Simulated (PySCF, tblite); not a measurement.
# CHF3O3S: protonation, NMR shifts, electronic excitations, part 2 of 4

tblite 0.8.0 and PySCF 2.14.0. Atoms count from 0. Earlier steps stand in the parts before.

## 10. Harmonic vibrations (CH2F3O3S+, O=[S@](O)(=[OH+])C(F)(F)F, multiplicity 1): PBE0-D3(BJ)/def2-SVP

Job settings and geometry (Å):

```
{"job": {"xc": "PBE0", "basis": "def2-SVP", "d3": "d3bj", "grid": 2, "kind": "hessian"}, "charge": 1, "multiplicity": 1}
O     -1.046525     0.794126     1.438010
S     -0.687106     0.239418     0.017487
O     -1.310523     0.909352    -1.077788
O     -0.945179    -1.281092     0.195091
C      1.230360     0.226472    -0.012349
F      1.564166     1.452980     0.265761
F      1.632471    -0.611112     0.886252
F      1.570052    -0.121247    -1.210702
H     -1.869689    -1.569118     0.029472
H     -1.295407     1.743000     1.440857
```

The program printed:

```text
coarse grid: 10472 points
cycle   1  E = -960.5192043882  dE =  2.636e+00  |g| = 1.470e+00  |ddm| = 3.722e+00
cycle   2  E = -959.4039371247  dE =  1.115e+00  |g| = 2.879e+00  |ddm| = 3.280e+00
cycle   3  E = -960.8937875746  dE = -1.490e+00  |g| = 4.425e-01  |ddm| = 2.359e+00
cycle   4  E = -960.9258339535  dE = -3.205e-02  |g| = 1.876e-01  |ddm| = 4.867e-01
cycle   5  E = -960.9324172203  dE = -6.583e-03  |g| = 2.128e-02  |ddm| = 1.465e-01
cycle   6  E = -960.9325002684  dE = -8.305e-05  |g| = 7.940e-03  |ddm| = 2.481e-02
cycle   7  E = -960.9325109442  dE = -1.068e-05  |g| = 2.514e-03  |ddm| = 8.001e-03
cycle   8  E = -960.9325120189  dE = -1.075e-06  |g| = 7.893e-04  |ddm| = 2.204e-03
final grid: 102136 points
cycle   9  E = -961.0561077984  dE = -3.133e-05  |g| = 7.128e-03  |ddm| = 2.386e-02
cycle  10  E = -961.0560995504  dE =  8.248e-06  |g| = 9.758e-03  |ddm| = 1.403e-02
cycle  11  E = -961.0561173930  dE = -1.784e-05  |g| = 1.666e-03  |ddm| = 8.275e-03
cycle  12  E = -961.0561179131  dE = -5.201e-07  |g| = 3.979e-04  |ddm| = 1.646e-03
cycle  13  E = -961.0561179401  dE = -2.692e-08  |g| = 1.400e-04  |ddm| = 4.109e-04
cycle  14  E = -961.0561179440  dE = -3.902e-09  |g| = 2.464e-05  |ddm| = 1.321e-04
cycle  15  E = -961.0561179441  dE = -1.146e-10  |g| = 5.643e-06  |ddm| = 2.449e-05
cycle  16  E = -961.0561179441  dE = -4.547e-13  |g| = 2.653e-06  |ddm| = 5.789e-06
converged SCF energy = -961.0561179441

mode    cm-1
  1      25.9
  2     154.3
  3     165.7
  4     218.9
  5     253.9
  6     262.8
  7     335.9
  8     341.7
  9     439.9
 10     445.6
 11     555.3
 12     574.4
 13     577.6
 14     783.0
 15     900.8
 16     946.0
 17    1049.5
 18    1095.0
 19    1137.8
 20    1388.1
 21    1403.4
 22    1419.2
 23    3664.1
 24    3687.2
ZPE 130.549  H(298)-E 155.492  G(298)-E 42.865 kJ/mol  S 377.75 J/(mol K)
```

Run time: 7.4 min. Hardware: 1 thread of Arm Neoverse N1, shared host; peak memory 1.9 GiB.

Zero-point energy 130.55 kJ/mol (xTB gave 114.71).

## 11. Single point (CH2F3O3S+, O=[S@](O)(=[OH+])C(F)(F)F, multiplicity 1): wB97X-D3(BJ)/def2-TZVP

Geometry: PBE0-D3(BJ)/def2-SVP.

Settings changed since step 10:

```diff
@@ -1,2 +1,2 @@
-{"job": {"xc": "PBE0", "basis": "def2-SVP", "d3": "d3bj", "grid": 2, "kind": "hessian"}, "charge": 1, "multiplicity": 1}
+{"job": {"kind": "sp", "xc": "wB97X", "basis": "def2-TZVP", "d3": "d3bj", "grid": 2}, "charge": 1, "multiplicity": 1}
 O     -1.046525     0.794126     1.438010
```

The program printed:

```text
coarse grid: 10472 points
cycle   1  E = -962.2219141162  dE =  2.802e+00  |g| = 1.541e+00  |ddm| = 2.885e+00
cycle   2  E = -961.9796475768  dE =  2.423e-01  |g| = 2.089e+00  |ddm| = 1.896e+00
cycle   3  E = -962.6620884696  dE = -6.824e-01  |g| = 1.967e-01  |ddm| = 1.008e+00
cycle   4  E = -962.6667972492  dE = -4.709e-03  |g| = 1.084e-01  |ddm| = 1.433e-01
cycle   5  E = -962.6687443785  dE = -1.947e-03  |g| = 1.823e-02  |ddm| = 5.864e-02
cycle   6  E = -962.6688053490  dE = -6.097e-05  |g| = 3.253e-03  |ddm| = 1.355e-02
cycle   7  E = -962.6688082470  dE = -2.898e-06  |g| = 1.426e-03  |ddm| = 3.837e-03
final grid: 102136 points
cycle   8  E = -962.6863647696  dE = -7.867e-05  |g| = 9.477e-03  |ddm| = 2.286e-02
cycle   9  E = -962.6863652026  dE = -4.330e-07  |g| = 9.164e-03  |ddm| = 7.161e-03
cycle  10  E = -962.6863760098  dE = -1.081e-05  |g| = 5.695e-04  |ddm| = 3.517e-03
cycle  11  E = -962.6863760583  dE = -4.853e-08  |g| = 2.762e-04  |ddm| = 4.876e-04
cycle  12  E = -962.6863760715  dE = -1.318e-08  |g| = 9.339e-05  |ddm| = 1.701e-04
cycle  13  E = -962.6863760731  dE = -1.579e-09  |g| = 2.689e-05  |ddm| = 5.885e-05
converged SCF energy = -962.6863760731
```

Run time: 37 s. Hardware: 1 thread of Arm Neoverse N1, shared host; peak memory 1.1 GiB.

## 12. Single point (CHF3O3S): wB97X-D3(BJ)/def2-TZVP in toluene

Geometry: PBE0-D3(BJ)/def2-SVP.

Job settings and geometry (Å):

```
{"job": {"kind": "sp", "xc": "wB97X", "basis": "def2-TZVP", "d3": "d3bj", "grid": 2, "solvent": "toluene"}, "charge": 0, "multiplicity": 1}
O     -0.956590     1.190139     1.292836
S     -0.724236     0.442083     0.089845
O     -1.117704     0.877261    -1.230041
O     -1.277751    -1.050231     0.328752
C      1.089082     0.061151     0.018883
F      1.743058     1.170027    -0.257359
F      1.492488    -0.418828     1.175319
F      1.304360    -0.831739    -0.933759
H     -1.525907    -1.424431    -0.532384
```

The program printed:

```text
final grid: 96768 points
cycle   1  E = -962.4181982419  dE = -2.774e-04  |g| = 1.617e-02  |ddm| = 5.494e-02
cycle   2  E = -962.4181920967  dE =  6.145e-06  |g| = 1.892e-02  |ddm| = 1.851e-02
cycle   3  E = -962.4182492878  dE = -5.719e-05  |g| = 1.718e-03  |ddm| = 9.476e-03
cycle   4  E = -962.4182500664  dE = -7.787e-07  |g| = 5.483e-04  |ddm| = 2.128e-03
cycle   5  E = -962.4182501567  dE = -9.028e-08  |g| = 3.069e-04  |ddm| = 9.884e-04
cycle   6  E = -962.4182501727  dE = -1.600e-08  |g| = 5.399e-05  |ddm| = 2.200e-04
cycle   7  E = -962.4182501734  dE = -7.294e-10  |g| = 2.774e-05  |ddm| = 6.746e-05
converged SCF energy = -962.4182501734
```

Run time: 26 s. Hardware: 1 thread of Arm Neoverse N1, shared host; peak memory 1.3 GiB.

## 13. Single point (CH₂F₃O₃S+, O=[S@](O)(=[OH+])C(F)(F)F, multiplicity 1): wB97X-D3(BJ)/def2-TZVP in toluene

Geometry: PBE0-D3(BJ)/def2-SVP.

Job settings and geometry (Å):

```
{"job": {"kind": "sp", "xc": "wB97X", "basis": "def2-TZVP", "d3": "d3bj", "grid": 2, "solvent": "toluene"}, "charge": 1, "multiplicity": 1}
O     -1.046525     0.794126     1.438010
S     -0.687106     0.239418     0.017487
O     -1.310523     0.909352    -1.077788
O     -0.945179    -1.281092     0.195091
C      1.230360     0.226472    -0.012349
F      1.564166     1.452980     0.265761
F      1.632471    -0.611112     0.886252
F      1.570052    -0.121247    -1.210702
H     -1.869689    -1.569118     0.029472
H     -1.295407     1.743000     1.440857
```

The program printed:

```text
final grid: 102136 points
cycle   1  E = -962.7471391559  dE = -4.490e-04  |g| = 2.186e-02  |ddm| = 7.935e-02
cycle   2  E = -962.7471190558  dE =  2.010e-05  |g| = 2.634e-02  |ddm| = 2.497e-02
cycle   3  E = -962.7472293081  dE = -1.103e-04  |g| = 2.666e-03  |ddm| = 1.310e-02
cycle   4  E = -962.7472308797  dE = -1.572e-06  |g| = 1.149e-03  |ddm| = 2.862e-03
cycle   5  E = -962.7472311827  dE = -3.030e-07  |g| = 5.055e-04  |ddm| = 1.383e-03
cycle   6  E = -962.7472312355  dE = -5.280e-08  |g| = 7.285e-05  |ddm| = 4.732e-04
cycle   7  E = -962.7472312374  dE = -1.918e-09  |g| = 3.061e-05  |ddm| = 1.074e-04
converged SCF energy = -962.7472312374
```

Run time: 29 s. Hardware: 1 thread of Arm Neoverse N1, shared host; peak memory 1.4 GiB.

## 14. Geometry optimisation with GFN2-xTB

This step treats CH₂F₃O₃S+, `O=S(=O)([OH2+])C(F)(F)F`.

Job settings and geometry (Å):

```
{"job": {"kind": "relax", "xc": "GFN2-xTB", "basis": "xTB"}, "charge": 1, "multiplicity": 1}
O     -0.940300     1.184000     1.287600
S     -0.735000     0.450700     0.066800
O     -1.100300     0.869600    -1.226900
O     -1.280200    -1.035600     0.308200
C      1.085900     0.057300     0.030200
F      1.732100     1.168300    -0.266100
F      1.492900    -0.413000     1.164300
F      1.315800    -0.822700    -0.928700
H     -1.516900    -1.431300    -0.533600
H     -0.543300    -1.660000     0.575400
```

The program printed:

```text
step      E/eV     max force
  0    -876.48356    6.669
  1    -877.04858    4.001
  2    -877.27248    3.735
  3    -877.38901    1.240
  4    -877.43819    0.723
  5    -877.49182    0.765
  6    -877.56151    1.040
  7    -877.61710    0.666
  8    -877.65465    0.439
  9    -877.68119    0.535
 10    -877.69804    0.510
 11    -877.71064    0.341
 12    -877.71773    0.228
 13    -877.72567    0.434
 14    -877.73224    0.454
 15    -877.74163    0.263
 16    -877.74774    0.248
 17    -877.75451    0.265
 18    -877.75982    0.324
 19    -877.76561    0.241
 20    -877.77212    0.259
 21    -877.77957    0.253
 22    -877.78335    0.678
 23    -877.78859    0.400
 24    -877.79510    0.153
 25    -877.79922    0.160
 26    -877.80556    0.180
 27    -877.80810    0.148
 28    -877.81093    0.150
 29    -877.81286    0.140
 30    -877.81513    0.165
 31    -877.81748    0.162
 32    -877.81965    0.142
 33    -877.82170    0.163
 34    -877.82401    0.178
 35    -877.82673    0.208
 36    -877.82908    0.183
 37    -877.83058    0.094
 38    -877.83147    0.084
 39    -877.83237    0.084
 40    -877.83323    0.080
 41    -877.83402    0.073
 42    -877.83460    0.077
 43    -877.83516    0.080
 44    -877.83584    0.082
 45    -877.83680    0.091
 46    -877.83790    0.108
 47    -877.83897    0.123
 48    -877.83969    0.085
 49    -877.84041    0.073
 50    -877.84115    0.084
 51    -877.84226    0.115
 52    -877.84298    0.088
 53    -877.84328    0.059
 54    -877.84337    0.036
 55    -877.84347    0.040
 56    -877.84370    0.052
 57    -877.84400    0.047
 58    -877.84418    0.049
 59    -877.84426    0.029
 60    -877.84432    0.033
 61    -877.84450    0.043
 62    -877.84475    0.054
 63    -877.84505    0.050
 64    -877.84524    0.037
 65    -877.84532    0.019
 66    -877.84535    0.014
 67    -877.84537    0.010
```

The steps of the relaxation: (not every step is listed)

| step | energy from step 0 (eV) | largest force (eV/Å) |
| --- | --- | --- |
| 0 | 0.0000 | 6.6695 |
| 1 | -0.5650 | 4.0006 |
| 2 | -0.7889 | 3.7354 |
| 3 | -0.9054 | 1.2398 |
| 4 | -0.9546 | 0.7228 |
| 5 | -1.0083 | 0.7647 |
| 6 | -1.0779 | 1.0398 |
| 7 | -1.1335 | 0.6662 |
| 8 | -1.1711 | 0.4390 |
| 13 | -1.2421 | 0.4345 |
| 18 | -1.2763 | 0.3237 |
| 23 | -1.3050 | 0.4004 |
| 28 | -1.3274 | 0.1501 |
| 33 | -1.3381 | 0.1635 |
| 38 | -1.3479 | 0.0840 |
| 43 | -1.3516 | 0.0799 |
| 48 | -1.3561 | 0.0853 |
| 53 | -1.3597 | 0.0594 |
| 58 | -1.3606 | 0.0486 |
| 62 | -1.3612 | 0.0543 |
| 63 | -1.3615 | 0.0504 |
| 64 | -1.3617 | 0.0370 |
| 65 | -1.3618 | 0.0191 |
| 66 | -1.3618 | 0.0145 |
| 67 | -1.3618 | 0.0099 |

Close pairs (by a distance rule), those that changed most:

```csv
bond,before (Å),after (Å),change (Å)
S1–O3,1.601,1.924,+0.323
S1–C4,1.863,1.910,+0.046
O0–S1,1.439,1.398,-0.041
C4–F5,1.319,1.297,-0.022
O3–H8,0.960,0.981,+0.021
O3–H9,1.002,0.981,-0.021
C4–F7,1.322,1.305,-0.017
C4–F6,1.293,1.305,+0.011
```

The next job starts from the end point, and lists it.

## 15. Vibrational analysis with GFN2-xTB

Job settings and geometry (Å):

```
{"job": {"kind": "ir", "xc": "GFN2-xTB", "basis": "xTB"}, "charge": 1, "multiplicity": 1}
O     -0.996065     1.033772     1.306880
S     -0.586429     0.585029     0.047669
O     -1.185374     0.899159    -1.176147
O     -1.016709    -1.285814     0.182241
C      1.276446     0.181723    -0.071161
F      1.923181     1.300813    -0.183925
F      1.566369    -0.456845     1.028800
F      1.402528    -0.579248    -1.123299
H     -1.494023    -1.700529    -0.567862
H     -1.379262    -1.610641     1.033904
```

The program printed:

```text
mode    cm-1     km/mol
  1      34.2      5.69
  2     104.0     18.21
  3     107.7      4.13
  4     191.7     11.69
  5     212.5      7.89
  6     233.4     33.46
  7     275.2      6.35
  8     302.0      2.36
  9     351.4     76.62
 10     435.8     98.95
 11     465.3     12.23
 12     470.6      8.59
 13     500.4    222.30
 14     542.9    579.95
 15     574.0     47.38
 16     671.6     14.27
 17     999.0    374.71
 18    1211.0    199.76
 19    1211.1    157.49
 20    1235.7    402.48
 21    1341.5    165.37
 22    1418.5    464.38
 23    3253.5    263.98
 24    3294.7    161.20
ZPE 116.263  H(298)-E 143.932  G(298)-E 26.117 kJ/mol  S 395.15 J/(mol K)
```

Which atoms move in the most intense modes:

```
cm⁻¹  km/mol                               atoms
 500   222.3                    S1 46 %, O3 34 %
 543   580.0  H8 23 %, H9 23 %, S1 18 %, O3 13 %
 999   374.7  C4 45 %, F7 17 %, F6 17 %, F5 15 %
1211   199.8  C4 49 %, F7 14 %, O0 14 %, O2 10 %
1236   402.5                    C4 63 %, F5 20 %
1342   165.4                    H8 45 %, H9 45 %
1418   464.4           S1 45 %, O0 27 %, O2 27 %
3254   264.0                    H8 47 %, H9 45 %
```

## 16. Relaxing the molecule at PBE0-D3(BJ)/def2-SVP

This step treats CH₂F₃O₃S+, `O=S(=O)([OH2+])C(F)(F)F`.

Settings changed since step 15:

```diff
@@ -1,2 +1,2 @@
-{"job": {"kind": "ir", "xc": "GFN2-xTB", "basis": "xTB"}, "charge": 1, "multiplicity": 1}
+{"job": {"xc": "PBE0", "basis": "def2-SVP", "d3": "d3bj", "grid": 1, "kind": "geom"}, "charge": 1, "multiplicity": 1}
 O     -0.996065     1.033772     1.306880
```

The program printed:

```text
step   0  E = -961.03534458  max force = 0.042482
step   1  E = -961.03862060  max force = 0.008021
step   2  E = -961.03967478  max force = 0.005622
step   3  E = -961.04001077  max force = 0.004478
step   4  E = -961.04015251  max force = 0.002003
step   5  E = -961.04018672  max force = 0.002299
step   6  E = -961.04021437  max force = 0.001912
step   7  E = -961.04021680  max force = 0.000544
step   8  E = -961.04021439  max force = 0.000521
step   9  E = -961.04021392  max force = 0.000758
step  10  E = -961.04021435  max force = 0.000450
step  11  E = -961.04021412  max force = 0.000202
optimisation converged
```

Run time: 2.2 min. Hardware: 1 thread of Arm Neoverse N1, shared host; peak memory 0.54 GiB.

Step by step:

| step | energy from step 0 (eV) | largest force component (eV/Å) |
| --- | --- | --- |
| 0 | 0.0000 | 2.1845 |
| 1 | -0.0891 | 0.4125 |
| 2 | -0.1178 | 0.2891 |
| 3 | -0.1270 | 0.2303 |
| 4 | -0.1308 | 0.1030 |
| 5 | -0.1318 | 0.1182 |
| 6 | -0.1325 | 0.0983 |
| 7 | -0.1326 | 0.0280 |
| 8 | -0.1325 | 0.0268 |
| 9 | -0.1325 | 0.0390 |
| 10 | -0.1325 | 0.0231 |
| 11 | -0.1325 | 0.0104 |

Close pairs (by a distance rule), those that changed most:

| bond | before (Å) | after (Å) | change (Å) |
| --- | --- | --- | --- |
| S1–O3 | 1.924 | 2.048 | +0.124 |
| S1–C4 | 1.910 | 1.950 | +0.041 |
| S1–O2 | 1.398 | 1.426 | +0.028 |
| O0–S1 | 1.398 | 1.426 | +0.028 |
| C4–F7 | 1.305 | 1.291 | -0.014 |
| C4–F6 | 1.305 | 1.292 | -0.012 |
| C4–F5 | 1.297 | 1.292 | -0.006 |
| O3–H8 | 0.981 | 0.976 | -0.005 |

The final coordinates are the input of the step that follows.

```csv
at the end point,value
"rotational constants (GHz, main isotopes)","2.361, 1.501, 1.431"
```

## 17. Harmonic vibrations (CH₂F₃O₃S+, O=S(=O)([OH2+])C(F)(F)F, multiplicity 1): PBE0-D3(BJ)/def2-SVP

Job settings and geometry (Å):

```
{"job": {"xc": "PBE0", "basis": "def2-SVP", "d3": "d3bj", "grid": 2, "kind": "hessian"}, "charge": 1, "multiplicity": 1}
O     -1.100341     1.000054     1.300528
S     -0.642817     0.585527     0.015096
O     -1.192539     0.851591    -1.273970
O     -0.948231    -1.435926     0.144445
C      1.282835     0.278131    -0.018084
F      1.810397     1.456951    -0.041213
F      1.550801    -0.373463     1.064975
F      1.513282    -0.401842    -1.091073
H     -1.422667    -1.841732    -0.605954
H     -1.340145    -1.752066     0.980749
```

The program printed:

```text
coarse grid: 10472 points
cycle   1  E = -960.4719794940  dE =  2.462e+00  |g| = 1.507e+00  |ddm| = 3.709e+00
cycle   2  E = -958.9233883454  dE =  1.549e+00  |g| = 3.246e+00  |ddm| = 3.627e+00
cycle   3  E = -960.8932516413  dE = -1.970e+00  |g| = 3.576e-01  |ddm| = 2.682e+00
cycle   4  E = -960.9101036241  dE = -1.685e-02  |g| = 2.116e-01  |ddm| = 4.235e-01
cycle   5  E = -960.9181937934  dE = -8.090e-03  |g| = 3.109e-02  |ddm| = 1.593e-01
cycle   6  E = -960.9183922373  dE = -1.984e-04  |g| = 1.070e-02  |ddm| = 3.949e-02
cycle   7  E = -960.9184089691  dE = -1.673e-05  |g| = 5.485e-03  |ddm| = 1.135e-02
cycle   8  E = -960.9184144289  dE = -5.460e-06  |g| = 1.672e-03  |ddm| = 4.992e-03
final grid: 102136 points
cycle   9  E = -961.0401024864  dE = -2.525e-05  |g| = 8.735e-03  |ddm| = 2.394e-02
cycle  10  E = -961.0400710301  dE =  3.146e-05  |g| = 1.539e-02  |ddm| = 1.930e-02
cycle  11  E = -961.0401160119  dE = -4.498e-05  |g| = 3.094e-03  |ddm| = 1.294e-02
cycle  12  E = -961.0401178972  dE = -1.885e-06  |g| = 6.425e-04  |ddm| = 2.751e-03
cycle  13  E = -961.0401179711  dE = -7.385e-08  |g| = 2.211e-04  |ddm| = 6.609e-04
cycle  14  E = -961.0401179796  dE = -8.521e-09  |g| = 7.768e-05  |ddm| = 2.154e-04
cycle  15  E = -961.0401179807  dE = -1.112e-09  |g| = 2.271e-05  |ddm| = 7.468e-05
cycle  16  E = -961.0401179808  dE = -1.044e-10  |g| = 2.348e-06  |ddm| = 1.976e-05
cycle  17  E = -961.0401179808  dE =  1.819e-12  |g| = 5.378e-07  |ddm| = 2.958e-06
converged SCF energy = -961.0401179808

mode    cm-1
  1      39.7
  2     133.1
  3     146.8
  4     198.3
  5     232.4
  6     240.1
  7     274.8
  8     302.6
  9     345.7
 10     458.2
 11     477.5
 12     566.6
 13     572.2
 14     573.2
 15     718.3
 16     787.3
 17    1065.3
 18    1247.9
 19    1407.5
 20    1415.3
 21    1531.3
 22    1581.8
 23    3697.2
 24    3805.0
ZPE 130.501  H(298)-E 156.881  G(298)-E 41.534 kJ/mol  S 386.87 J/(mol K)
```

Wall time 7.3 min (1 thread of Arm Neoverse N1, shared host); peak memory 1.9 GiB.

Zero-point energy 130.50 kJ/mol (xTB gave 116.26).

## 18. Single point (CH₂F₃O₃S+, O=S(=O)([OH2+])C(F)(F)F, multiplicity 1): wB97X-D3(BJ)/def2-TZVP

Geometry: PBE0-D3(BJ)/def2-SVP.

Settings changed since step 17:

```diff
@@ -1,2 +1,2 @@
-{"job": {"xc": "PBE0", "basis": "def2-SVP", "d3": "d3bj", "grid": 2, "kind": "hessian"}, "charge": 1, "multiplicity": 1}
+{"job": {"kind": "sp", "xc": "wB97X", "basis": "def2-TZVP", "d3": "d3bj", "grid": 2}, "charge": 1, "multiplicity": 1}
 O     -1.100341     1.000054     1.300528
```

The program printed:

```text
coarse grid: 10472 points
cycle   1  E = -962.1809766432  dE =  2.559e+00  |g| = 1.556e+00  |ddm| = 2.897e+00
cycle   2  E = -961.8202434261  dE =  3.607e-01  |g| = 2.269e+00  |ddm| = 2.047e+00
cycle   3  E = -962.6409612754  dE = -8.207e-01  |g| = 1.772e-01  |ddm| = 1.120e+00
cycle   4  E = -962.6447602652  dE = -3.799e-03  |g| = 9.681e-02  |ddm| = 1.204e-01
cycle   5  E = -962.6462629407  dE = -1.503e-03  |g| = 1.697e-02  |ddm| = 5.121e-02
cycle   6  E = -962.6463186556  dE = -5.571e-05  |g| = 3.099e-03  |ddm| = 1.224e-02
cycle   7  E = -962.6463224523  dE = -3.797e-06  |g| = 1.502e-03  |ddm| = 4.195e-03
final grid: 102136 points
cycle   8  E = -962.6631878753  dE = -7.498e-05  |g| = 1.016e-02  |ddm| = 2.140e-02
cycle   9  E = -962.6631872547  dE =  6.206e-07  |g| = 1.023e-02  |ddm| = 7.835e-03
cycle  10  E = -962.6632010212  dE = -1.377e-05  |g| = 8.974e-04  |ddm| = 4.036e-03
cycle  11  E = -962.6632011348  dE = -1.136e-07  |g| = 5.113e-04  |ddm| = 7.299e-04
cycle  12  E = -962.6632011809  dE = -4.616e-08  |g| = 1.362e-04  |ddm| = 2.834e-04
cycle  13  E = -962.6632011856  dE = -4.715e-09  |g| = 4.156e-05  |ddm| = 1.035e-04
converged SCF energy = -962.6632011856
```

Wall time 35 s (1 thread of Arm Neoverse N1, shared host); peak memory 1.1 GiB.

## 19. Single point (CH₂F₃O₃S+, O=S(=O)([OH2+])C(F)(F)F, multiplicity 1): wB97X-D3(BJ)/def2-TZVP in toluene

Geometry: PBE0-D3(BJ)/def2-SVP.

Settings changed since step 18:

```diff
@@ -1,2 +1,2 @@
-{"job": {"kind": "sp", "xc": "wB97X", "basis": "def2-TZVP", "d3": "d3bj", "grid": 2}, "charge": 1, "multiplicity": 1}
+{"job": {"kind": "sp", "xc": "wB97X", "basis": "def2-TZVP", "d3": "d3bj", "grid": 2, "solvent": "toluene"}, "charge": 1, "multiplicity": 1}
 O     -1.100341     1.000054     1.300528
```

The program printed:

```text
final grid: 102136 points
cycle   1  E = -962.7238663877  dE = -4.912e-04  |g| = 2.781e-02  |ddm| = 8.291e-02
cycle   2  E = -962.7238102719  dE =  5.612e-05  |g| = 3.564e-02  |ddm| = 3.284e-02
cycle   3  E = -962.7240179174  dE = -2.076e-04  |g| = 2.832e-03  |ddm| = 1.789e-02
cycle   4  E = -962.7240210880  dE = -3.171e-06  |g| = 1.084e-03  |ddm| = 4.043e-03
cycle   5  E = -962.7240216607  dE = -5.728e-07  |g| = 4.987e-04  |ddm| = 2.000e-03
cycle   6  E = -962.7240217219  dE = -6.119e-08  |g| = 1.269e-04  |ddm| = 4.546e-04
cycle   7  E = -962.7240217306  dE = -8.681e-09  |g| = 4.988e-05  |ddm| = 2.193e-04
converged SCF energy = -962.7240217306
```

It took 29 s on 1 thread of Arm Neoverse N1, shared host; peak memory 1.4 GiB.

(Part 2 of 4 ends here.)
